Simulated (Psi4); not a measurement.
# TlBr (SMILES [Br][Tl]) at HF/def2-TZVP (core potential, sweep point 3)

Aim: the vertical singlet–triplet gap of TlBr at HF/def2-TZVP (core potential, sweep point 3), from 2 runs. 

The results are computed with Psi4 1.11.

## Step 1: The molecule

TlBr has 2 atoms, charge 0, and is taken as a singlet. As SMILES, `[Br][Tl]`. Geometry: the measured bond length.

Bond lengths: Br1–Tl2 2.618 Å.

## Step 2: The energy at HF/def2-TZVP (core potential, sweep point 3)

File brtl.inp:

```
memory 1.6 GB

molecule system {
  Br     0.00000000     0.00000000     0.00000000
  Tl     0.00000000     0.00000000     4.94766393
  units au
  symmetry c1
}

set {
  puream   true
  scf_type pk
}

energy('hf/def2-TZVP')
```

Launch:

```bash
$ psi4 brtl.inp brtl.out -n 1
```

brtl.out:

```text
[...]
    !!!  WARNING: ECP capability is in beta. Please check occupations closely.  !!!
[...]
  Running in c1 symmetry.
[...]
  Nuclear repulsion =  148.554956520662472
[...]
  Multiplicity = 1
[...]
  Nalpha       = 28
  Nbeta        = 28
[...]
    Number of basis functions: 98
[...]
   @RHF iter   1: -2743.72424462328308   -2.57501e+00   1.30431e-02 DIIS/ADIIS
[...]
   @RHF iter   8: -2744.02018592469176   -1.68302e-07   8.35490e-07 DIIS
[...]
    Orbital Energies [Eh]
    ---------------------
    Doubly Occupied:
       1A   -489.959570     2A    -65.102455     3A    -58.456942
       4A    -58.456649     5A    -58.456649     6A     -9.775760
       7A     -7.384631     8A     -7.382850     9A     -7.382850
      10A     -5.672034    11A     -3.499059    12A     -3.499059
      13A     -3.493632    14A     -3.125726    15A     -3.124877
      16A     -3.124877    17A     -3.122882    18A     -3.122882
      19A     -0.953798    20A     -0.874953    21A     -0.874953
      22A     -0.869439    23A     -0.869439    24A     -0.858666
      25A     -0.507700    26A     -0.377939    27A     -0.377939
      28A     -0.343998
[...]
  @RHF Final Energy: -2744.02018592469176
   => Energetics <=
    Nuclear Repulsion Energy =            148.5549565206624720
    One-Electron Energy =               -4183.0462186091353942
    Two-Electron Energy =                1290.4710761637813903
    Total Energy =                      -2744.0201859246917593
[...]
 Multipole Moments:
 ------------------------------------------------------------------------------------
     Multipole            Electronic (a.u.)      Nuclear  (a.u.)        Total (a.u.)
 ------------------------------------------------------------------------------------
 L = 1.  Multiply by 2.5417464519 to convert [e a0] to [Debye]
 Dipole X            :         -0.0000062            0.0000000           -0.0000062
 Dipole Y            :         -0.0000001            0.0000000           -0.0000001
 Dipole Z            :         97.9933490          -96.1467641            1.8465849
 Magnitude           :                                                    1.8465849
[...]
```

Wall time 4.2 s (1 thread of Intel Xeon Platinum 8375C at 2.90GHz (Ice Lake), shared host); peak memory 0.41 GiB.

## Step 3: The triplet, same level

File input.in:

```
memory 1600 MB

molecule {
  0 3
  Br     0.00000000     0.00000000     0.00000000
  Tl     0.00000000     0.00000000     4.94766393
  units au
  symmetry c1
}

set reference uhf
set puream true
set scf_type pk
set maxiter 150

E, wfn = energy('scf/def2-TZVP', return_wfn=True)
```

Launch:

```bash
$ psi4 -n 1 input.in input.out
```

input.out:

```text
[...]
    !!!  WARNING: ECP capability is in beta. Please check occupations closely.  !!!
[...]
  Running in c1 symmetry.
[...]
  Nuclear repulsion =  148.554956520662472
[...]
  Multiplicity = 3
[...]
  Nalpha       = 29
  Nbeta        = 27
[...]
    Number of basis functions: 98
[...]
   @UHF iter   1: -2743.60332936923714   -2.45410e+00   1.28206e-02 DIIS/ADIIS
[...]
   @UHF iter  11: -2743.90086554000527   -1.26922e-07   7.86851e-07 DIIS
[...]
   @S^2 Observed:                2.044785584E+00
[...]
    Orbital Energies [Eh]
    ---------------------
    Alpha Occupied:
       1A   -490.037241     2A    -65.178573     3A    -58.536842
       4A    -58.531978     5A    -58.531914     6A     -9.853289
       7A     -7.471947     8A     -7.456074     9A     -7.455975
      10A     -5.680983    11A     -3.507268    12A     -3.507111
      13A     -3.501385    14A     -3.208493    15A     -3.204667
      16A     -3.204241    17A     -3.192625    18A     -3.192620
      19A     -1.034525    20A     -0.885863    21A     -0.885062
      22A     -0.877948    23A     -0.876936    24A     -0.874429
      25A     -0.570976    26A     -0.444534    27A     -0.440314
      28A     -0.431796    29A     -0.212089
    Alpha Virtual:
[...]
  @UHF Final Energy: -2743.90086554000527
   => Energetics <=
    Nuclear Repulsion Energy =            148.5549565206624720
    One-Electron Energy =               -4180.3106459075697785
    Two-Electron Energy =                1287.8548238469020362
    Total Energy =                      -2743.9008655400052703
  UHF NO Occupations:
  HONO-2 :   27  A 1.9808061
  HONO-1 :   28  A 1.0000000
[...]
 Multipole Moments:
 ------------------------------------------------------------------------------------
     Multipole            Electronic (a.u.)      Nuclear  (a.u.)        Total (a.u.)
 ------------------------------------------------------------------------------------
 L = 1.  Multiply by 2.5417464519 to convert [e a0] to [Debye]
 Dipole X            :         -0.0000388            0.0000000           -0.0000388
 Dipole Y            :         -0.0000009            0.0000000           -0.0000009
 Dipole Z            :         96.7484314          -96.1467641            0.6016672
 Magnitude           :                                                    0.6016672
[...]
```

Wall time 4.8 s (1 thread of Intel Xeon Platinum 8375C at 2.90GHz (Ice Lake), shared host); peak memory 0.42 GiB.

## Step 4: Results

Level: HF/def2-TZVP (core potential, sweep point 3).

| quantity | value |
| --- | --- |
| singlet: total energy | -2744.02019 Eh |
| singlet: dipole moment | 4.69 D |
| singlet: HOMO energy | -9.36 eV |
| singlet: LUMO energy | 0.40 eV |
| singlet: HOMO–LUMO gap | 9.76 eV |
| triplet: total energy | -2743.90087 Eh |
| triplet: dipole moment | 1.53 D |
| triplet: HOMO energy (highest over α and β) | -5.77 eV |
| triplet: LUMO energy (lowest over α and β) | -2.14 eV |
| triplet: ⟨S²⟩ | 2.045 |
| vertical energy of the triplet above the singlet | 3.247 eV |

At this shape the triplet lies 3.25 eV (313 kJ/mol) above the singlet.
